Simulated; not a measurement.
**Shell filling in a parabolic well with ω = 0.082 hartree*, N = 20 to 28**

Which level does each new electron take in a parabolic well with ω = 0.082 hartree*, and at which counts is the dot hardest to charge further? Each count tries a few candidate levels and keeps the lowest.

Method: non-relativistic spin-polarised Kohn-Sham, LDA (Slater exchange, Perdew-Wang correlation), spherically averaged shells; computed with a radial solver, version 2.

## (1) The system

```
well                     : a parabolic well with ω = 0.082 hartree*
functional               : LDA (Slater exchange, Perdew-Wang correlation)
levels                   : named by radial order: 1s, 1p, 1d, 2s, 1f and so on
units                    : effective atomic units, hartree* and bohr*
configuration carried in : 1s2 1p6 1d10 2s(up 1, down 0) (N = 19, energy 21.747275)
```

## (2) Electron number 20

Next run: add 2s down. The run's settings:

```ini
kind = parabolic
xc = PW
omega = 0.082  # hartree
z = 0  # e
electrons = 20
background = 0  # e
configuration = 1s2 1p6 1d10 2s2
```

Started as:

```
python run_model.py task.json out
```

task.json names the series; the program runs every candidate in turn, and a move starts from the lowest state found so far. In the records, mag is the spin moment and err the last SCF error; their hartree and bohr are effective units.

Main fields of the result record, rounded:

```text
{
  "status": "converged",
  "energy_total [hartree]": 23.7367093,
  "energy_kinetic [hartree]": 0.8231797,
  "energy_external [hartree]": 8.261776,
  "energy_hartree [hartree]": 16.82323,
  "energy_xc [hartree]": -2.171479,
  "energy_background [hartree]": 0.0,
  "orbitals [level, occupation, hartree, mean radius in bohr]": [
    ["1s up", 1, 1.96915, 9.62848],
    ["1p up", 3, 1.98285, 10.6572],
    ["1d up", 5, 2.00285, 11.3904],
    ["2s up", 1, 2.02369, 8.23993],
    ["1s down", 1, 1.96915, 9.62848],
    ["1p down", 3, 1.98285, 10.6572],
    ["1d down", 5, 2.00285, 11.3904],
    ["2s down", 1, 2.02369, 8.23993]
  ],
  "r2_mean [bohr^2]": 122.87,
  "mag [bohr magneton]": 0,
  "err": 3e-10,
  "alpha [bohr^3]": 2974.42
}
```

Next run: add 1f up. Changed: configuration = 1s2 1p6 1d10 2s(up 1, down 0) 1f(up 1, down 0).

Result:

```text
{
  "status": "converged",
  "energy_total [hartree]": 23.7417685,
  "energy_kinetic [hartree]": 0.8408419,
  "energy_external [hartree]": 8.269061,
  "energy_hartree [hartree]": 16.81601,
  "energy_xc [hartree]": -2.184147,
  "energy_background [hartree]": 0.0,
  "orbitals [level, occupation, hartree, mean radius in bohr]": [
    ["1s up", 1, 1.96464, 8.81805],
    ["1p up", 3, 1.98118, 10.4284],
    ["1d up", 5, 2.00213, 11.3057],
    ["2s up", 1, 2.01196, 8.24055],
    ["1f up", 1, 2.02776, 11.9473],
    ["1s down", 1, 1.96953, 9.34282],
    ["1p down", 3, 1.98419, 10.5096],
    ["1d down", 5, 2.00479, 11.3127]
  ],
  "r2_mean [bohr^2]": 122.9783,
  "mag [bohr magneton]": 2,
  "err": 4.6e-10
}
```

Next run: add 1f down. Changed: configuration = 1s2 1p6 1d10 2s(up 1, down 0) 1f(up 0, down 1).

Result:

```text
{
  "status": "converged",
  "energy_total [hartree]": 23.7424547,
  "energy_kinetic [hartree]": 0.8413154,
  "energy_external [hartree]": 8.269513,
  "energy_hartree [hartree]": 16.81556,
  "energy_xc [hartree]": -2.183933,
  "energy_background [hartree]": 0.0,
  "orbitals [level, occupation, hartree, mean radius in bohr]": [
    ["1s up", 1, 1.96569, 8.68138],
    ["1p up", 3, 1.98276, 10.3731],
    ["1d up", 5, 2.00394, 11.2841],
    ["2s up", 1, 2.01268, 8.32903],
    ["1s down", 1, 1.96819, 9.44532],
    ["1p down", 3, 1.98249, 10.5549],
    ["1d down", 5, 2.00291, 11.3309],
    ["1f down", 1, 2.02841, 11.9481]
  ],
  "r2_mean [bohr^2]": 122.985,
  "mag [bohr magneton]": 0,
  "err": 3.5e-10
}
```

Next run: move 2s up to 1f up. Changed: configuration = 1s2 1p6 1d10 2s(up 0, down 1) 1f(up 1, down 0).

Result:

```text
{
  "status": "converged",
  "energy_total [hartree]": 23.7424547,
  "energy_kinetic [hartree]": 0.8413154,
  "energy_external [hartree]": 8.269513,
  "energy_hartree [hartree]": 16.81556,
  "energy_xc [hartree]": -2.183933,
  "energy_background [hartree]": 0.0,
  "orbitals [level, occupation, hartree, mean radius in bohr]": [
    ["1s up", 1, 1.96819, 9.44532],
    ["1p up", 3, 1.98249, 10.5549],
    ["1d up", 5, 2.00291, 11.3309],
    ["1f up", 1, 2.02841, 11.9481],
    ["1s down", 1, 1.96569, 8.68138],
    ["1p down", 3, 1.98276, 10.3731],
    ["1d down", 5, 2.00394, 11.2841],
    ["2s down", 1, 2.01268, 8.32903]
  ],
  "r2_mean [bohr^2]": 122.985,
  "mag [bohr magneton]": 0,
  "err": 3.5e-10
}
```

Next run: move 2s down to 1f up: the same state as a run above.

Next run: move 2s down to 1f down: the same state as a run above.

| candidate | configuration | above the lowest (hartree*) |
| --- | --- | --- |
| add 2s down | 1s2 1p6 1d10 2s2 | lowest |
| add 1f up | 1s2 1p6 1d10 2s(up 1, down 0) 1f(up 1, down 0) | 0.00506 |
| add 1f down | 1s2 1p6 1d10 2s(up 1, down 0) 1f(up 0, down 1) | 0.00575 |
| move 2s up to 1f up | 1s2 1p6 1d10 2s(up 0, down 1) 1f(up 1, down 0) | 0.00575 |
| move 2s down to 1f up | 1s2 1p6 1d10 2s(up 1, down 0) 1f(up 1, down 0) | 0.00506 |
| move 2s down to 1f down | 1s2 1p6 1d10 2s(up 1, down 0) 1f(up 0, down 1) | 0.00575 |

Kept: 1s2 1p6 1d10 2s2.

From the same record, its empty bound levels (hartree) and its density (bohr, e/bohr³):

```text
empty: [["1f up", 2.0281], ["2p up", 2.0558], ["1g up", 2.0578], ["1f down", 2.0281], ["2p down", 2.0558], ["1g down", 2.0578]]
r: [0.4434, 1.558, 2.672, 3.786, 4.9, 6.014, 7.128, 8.242, 9.357, 10.47, 11.58, 12.7, 13.81, 14.93, 16.04, 17.16, 18.27, 19.38, 20.5, 21.61]
n: [0.002441, 0.002317, 0.002087, 0.001821, 0.001605, 0.001513, 0.001574, 0.001747, 0.001923, 0.001954, 0.001734, 0.001279, 0.0007597, 0.0003504, 0.0001255, 3.412e-05, 7.261e-06, 1.198e-06, 1.516e-07, 1.532e-08]
```

## (3) N = 21

Next run: add 1f up. The run's settings:

```ini
kind = parabolic
xc = PW
omega = 0.082  # hartree
z = 0  # e
electrons = 21
background = 0  # e
configuration = 1s2 1p6 1d10 2s2 1f(up 1, down 0)
```

Main fields of the result record, rounded:

```text
{
  "status": "converged",
  "energy_total [hartree]": 25.7977391,
  "energy_kinetic [hartree]": 0.8744882,
  "energy_external [hartree]": 8.969671,
  "energy_hartree [hartree]": 18.237,
  "energy_xc [hartree]": -2.283417,
  "energy_background [hartree]": 0.0,
  "orbitals [level, occupation, hartree, mean radius in bohr]": [
    ["1s up", 1, 2.03641, 9.73728],
    ["1p up", 3, 2.04982, 10.7979],
    ["1d up", 5, 2.06929, 11.5404],
    ["2s up", 1, 2.08911, 8.30617],
    ["1f up", 1, 2.09386, 12.1352],
    ["1s down", 1, 2.03775, 9.64563],
    ["1p down", 3, 2.05145, 10.7588],
    ["1d down", 5, 2.07108, 11.5253],
    ["2s down", 1, 2.08977, 8.35016]
  ],
  "r2_mean [bohr^2]": 127.0456,
  "mag [bohr magneton]": 1,
  "err": 1.1e-10
}
```

Next run: add 2p up. Changed: configuration = 1s2 1p6 1d10 2s2 2p(up 1, down 0).

Result:

```text
{
  "status": "converged",
  "energy_total [hartree]": 25.8251742,
  "energy_kinetic [hartree]": 0.8849655,
  "energy_external [hartree]": 8.981808,
  "energy_hartree [hartree]": 18.22967,
  "energy_xc [hartree]": -2.271271,
  "energy_background [hartree]": 0.0,
  "orbitals [level, occupation, hartree, mean radius in bohr]": [
    ["1s up", 1, 2.03665, 9.90264],
    ["1p up", 3, 2.04954, 10.8654],
    ["1d up", 5, 2.06876, 11.5847],
    ["2s up", 1, 2.09099, 8.41216],
    ["2p up", 1, 2.12111, 9.71922],
    ["1s down", 1, 2.03863, 10.1085],
    ["1p down", 3, 2.0509, 10.9594],
    ["1d down", 5, 2.06975, 11.6225],
    ["2s down", 1, 2.09493, 8.31637]
  ],
  "r2_mean [bohr^2]": 127.2175,
  "mag [bohr magneton]": 1,
  "err": 1.5e-09
}
```

Next run: move 2s down to 1f up. Changed: configuration = 1s2 1p6 1d10 2s(up 1, down 0) 1f(up 2, down 0).

Result:

```text
{
  "status": "converged",
  "energy_total [hartree]": 25.8025218,
  "energy_kinetic [hartree]": 0.8915448,
  "energy_external [hartree]": 8.976477,
  "energy_hartree [hartree]": 18.23124,
  "energy_xc [hartree]": -2.296745,
  "energy_background [hartree]": 0.0,
  "orbitals [level, occupation, hartree, mean radius in bohr]": [
    ["1s up", 1, 2.03206, 8.89717],
    ["1p up", 3, 2.0483, 10.5705],
    ["1d up", 5, 2.06868, 11.4597],
    ["2s up", 1, 2.07764, 8.33272],
    ["1f up", 2, 2.09362, 12.1031],
    ["1s down", 1, 2.03805, 9.33828],
    ["1p down", 3, 2.05276, 10.6045],
    ["1d down", 5, 2.07301, 11.447]
  ],
  "r2_mean [bohr^2]": 127.142,
  "mag [bohr magneton]": 3,
  "err": 4.6e-10
}
```

Next run: move 2s down to 1f down. Changed: configuration = 1s2 1p6 1d10 2s(up 1, down 0) 1f(up 1, down 1).

Result:

```text
{
  "status": "converged",
  "energy_total [hartree]": 25.8050464,
  "energy_kinetic [hartree]": 0.8917141,
  "energy_external [hartree]": 8.977739,
  "energy_hartree [hartree]": 18.23007,
  "energy_xc [hartree]": -2.294476,
  "energy_background [hartree]": 0.0,
  "orbitals [level, occupation, hartree, mean radius in bohr]": [
    ["1s up", 1, 2.03298, 8.75661],
    ["1p up", 3, 2.04973, 10.5155],
    ["1d up", 5, 2.07034, 11.4386],
    ["2s up", 1, 2.07823, 8.42408],
    ["1f up", 1, 2.09538, 12.0983],
    ["1s down", 1, 2.03673, 9.4471],
    ["1p down", 3, 2.05107, 10.6523],
    ["1d down", 5, 2.07113, 11.466],
    ["1f down", 1, 2.09604, 12.1001]
  ],
  "r2_mean [bohr^2]": 127.1598,
  "mag [bohr magneton]": 1,
  "err": 2e-09
}
```

| candidate | configuration | above the lowest (hartree*) |
| --- | --- | --- |
| add 1f up | 1s2 1p6 1d10 2s2 1f(up 1, down 0) | lowest |
| add 2p up | 1s2 1p6 1d10 2s2 2p(up 1, down 0) | 0.0274 |
| move 2s down to 1f up | 1s2 1p6 1d10 2s(up 1, down 0) 1f(up 2, down 0) | 0.00478 |
| move 2s down to 1f down | 1s2 1p6 1d10 2s(up 1, down 0) 1f(up 1, down 1) | 0.00731 |

Lowest: 1s2 1p6 1d10 2s2 1f(up 1, down 0).

## (4) 22 electrons

Next run: add 1f up. The run's settings:

```ini
kind = parabolic
xc = PW
omega = 0.082  # hartree
z = 0  # e
electrons = 22
background = 0  # e
configuration = 1s2 1p6 1d10 2s2 1f(up 2, down 0)
```

Main fields of the result record, rounded:

```text
{
  "status": "converged",
  "energy_total [hartree]": 27.9241802,
  "energy_kinetic [hartree]": 0.9238392,
  "energy_external [hartree]": 9.698593,
  "energy_hartree [hartree]": 19.69837,
  "energy_xc [hartree]": -2.396617,
  "energy_background [hartree]": 0.0,
  "orbitals [level, occupation, hartree, mean radius in bohr]": [
    ["1s up", 1, 2.1028, 9.83771],
    ["1p up", 3, 2.11595, 10.9334],
    ["1d up", 5, 2.13494, 11.6863],
    ["2s up", 1, 2.15373, 8.37489],
    ["1f up", 2, 2.1589, 12.2841],
    ["1s down", 1, 2.10533, 9.64853],
    ["1p down", 3, 2.11906, 10.8541],
    ["1d down", 5, 2.13837, 11.6562],
    ["2s down", 1, 2.15502, 8.47075]
  ],
  "r2_mean [bohr^2]": 131.1259,
  "mag [bohr magneton]": 2,
  "err": 6.2e-10
}
```

Next run: add 1f down. Changed: configuration = 1s2 1p6 1d10 2s2 1f(up 1, down 1).

Result:

```text
{
  "status": "converged",
  "energy_total [hartree]": 27.9259597,
  "energy_kinetic [hartree]": 0.9235874,
  "energy_external [hartree]": 9.699386,
  "energy_hartree [hartree]": 19.69762,
  "energy_xc [hartree]": -2.394635,
  "energy_background [hartree]": 0.0,
  "orbitals [level, occupation, hartree, mean radius in bohr]": [
    ["1s up", 1, 2.10401, 9.746],
    ["1p up", 3, 2.11744, 10.8951],
    ["1d up", 5, 2.13658, 11.6718],
    ["2s up", 1, 2.1543, 8.41956],
    ["1f up", 1, 2.1606, 12.2823],
    ["1s down", 1, 2.10401, 9.746],
    ["1p down", 3, 2.11744, 10.8951],
    ["1d down", 5, 2.13658, 11.6718],
    ["2s down", 1, 2.1543, 8.41956],
    ["1f down", 1, 2.1606, 12.2823]
  ],
  "r2_mean [bohr^2]": 131.1366,
  "mag [bohr magneton]": 0,
  "err": 7.6e-10
}
```

Next run: add 2p up. Changed: configuration = 1s2 1p6 1d10 2s2 1f(up 1, down 0) 2p(up 1, down 0).

Result:

```text
{
  "status": "converged",
  "energy_total [hartree]": 27.9508762,
  "energy_kinetic [hartree]": 0.9341741,
  "energy_external [hartree]": 9.710526,
  "energy_hartree [hartree]": 19.69003,
  "energy_xc [hartree]": -2.383853,
  "energy_background [hartree]": 0.0,
  "orbitals [level, occupation, hartree, mean radius in bohr]": [
    ["1s up", 1, 2.10301, 10.0116],
    ["1p up", 3, 2.11563, 11.002],
    ["1d up", 5, 2.13438, 11.7297],
    ["2s up", 1, 2.15561, 8.47152],
    ["1f up", 1, 2.15815, 12.3173],
    ["2p up", 1, 2.18542, 9.78086],
    ["1s down", 1, 2.10635, 10.1512],
    ["1p down", 3, 2.11857, 11.0666],
    ["1d down", 5, 2.13706, 11.7566],
    ["2s down", 1, 2.16012, 8.39694]
  ],
  "r2_mean [bohr^2]": 131.2872,
  "mag [bohr magneton]": 2,
  "err": 2.2e-10
}
```

Next run: move 1f up to 1f down: the same state as a run above.

Next run: move 2s down to 1f up. Changed: configuration = 1s2 1p6 1d10 2s(up 1, down 0) 1f(up 3, down 0).

Result:

```text
{
  "status": "converged",
  "energy_total [hartree]": 27.9287507,
  "energy_kinetic [hartree]": 0.9403588,
  "energy_external [hartree]": 9.704976,
  "energy_hartree [hartree]": 19.69388,
  "energy_xc [hartree]": -2.410462,
  "energy_background [hartree]": 0.0,
  "orbitals [level, occupation, hartree, mean radius in bohr]": [
    ["1s up", 1, 2.0986, 8.97084],
    ["1p up", 3, 2.11456, 10.7087],
    ["1d up", 5, 2.13442, 11.6101],
    ["2s up", 1, 2.14255, 8.42779],
    ["1f up", 3, 2.15871, 12.2557],
    ["1s down", 1, 2.10555, 9.3185],
    ["1p down", 3, 2.12036, 10.6925],
    ["1d down", 5, 2.14029, 11.577]
  ],
  "r2_mean [bohr^2]": 131.2122,
  "mag [bohr magneton]": 4,
  "err": 7.1e-10
}
```

Next run: move 2s down to 1f down. Changed: configuration = 1s2 1p6 1d10 2s(up 1, down 0) 1f(up 2, down 1).

Result:

```text
{
  "status": "converged",
  "energy_total [hartree]": 27.9329681,
  "energy_kinetic [hartree]": 0.940244,
  "energy_external [hartree]": 9.706982,
  "energy_hartree [hartree]": 19.69204,
  "energy_xc [hartree]": -2.4063,
  "energy_background [hartree]": 0.0,
  "orbitals [level, occupation, hartree, mean radius in bohr]": [
    ["1s up", 1, 2.09939, 8.82532],
    ["1p up", 3, 2.11587, 10.6532],
    ["1d up", 5, 2.13595, 11.5891],
    ["2s up", 1, 2.14303, 8.52264],
    ["1f up", 2, 2.16034, 12.2509],
    ["1s down", 1, 2.10425, 9.43408],
    ["1p down", 3, 2.11867, 10.743],
    ["1d down", 5, 2.1384, 11.597],
    ["1f down", 1, 2.16276, 12.2488]
  ],
  "r2_mean [bohr^2]": 131.2393,
  "mag [bohr magneton]": 2,
  "err": 1.5e-09
}
```

| candidate | configuration | above the lowest (hartree*) |
| --- | --- | --- |
| add 1f up | 1s2 1p6 1d10 2s2 1f(up 2, down 0) | lowest |
| add 1f down | 1s2 1p6 1d10 2s2 1f(up 1, down 1) | 0.00178 |
| add 2p up | 1s2 1p6 1d10 2s2 1f(up 1, down 0) 2p(up 1, down 0) | 0.0267 |
| move 1f up to 1f down | 1s2 1p6 1d10 2s2 1f(up 1, down 1) | 0.00178 |
| move 2s down to 1f up | 1s2 1p6 1d10 2s(up 1, down 0) 1f(up 3, down 0) | 0.00457 |
| move 2s down to 1f down | 1s2 1p6 1d10 2s(up 1, down 0) 1f(up 2, down 1) | 0.00879 |

The series goes on from 1s2 1p6 1d10 2s2 1f(up 2, down 0).

From the same record, its empty bound levels (hartree) and its density (bohr, e/bohr³):

```text
empty: [["2p up", 2.1851], ["1g up", 2.1872], ["2d up", 2.2188], ["1f down", 2.1625], ["2p down", 2.1866], ["1g down", 2.1908], ["2d down", 2.2206]]
r: [0.458, 1.609, 2.76, 3.911, 5.062, 6.213, 7.364, 8.515, 9.666, 10.82, 11.97, 13.12, 14.27, 15.42, 16.57, 17.72, 18.87, 20.02, 21.18, 22.33]
n: [0.002426, 0.002291, 0.002044, 0.001761, 0.001537, 0.00145, 0.001528, 0.001726, 0.001929, 0.001981, 0.001766, 0.001301, 0.0007601, 0.0003418, 0.0001164, 2.994e-05, 5.833e-06, 8.653e-07, 9.716e-08, 8.497e-09]
```

(Part 1 of 3 ends here.)
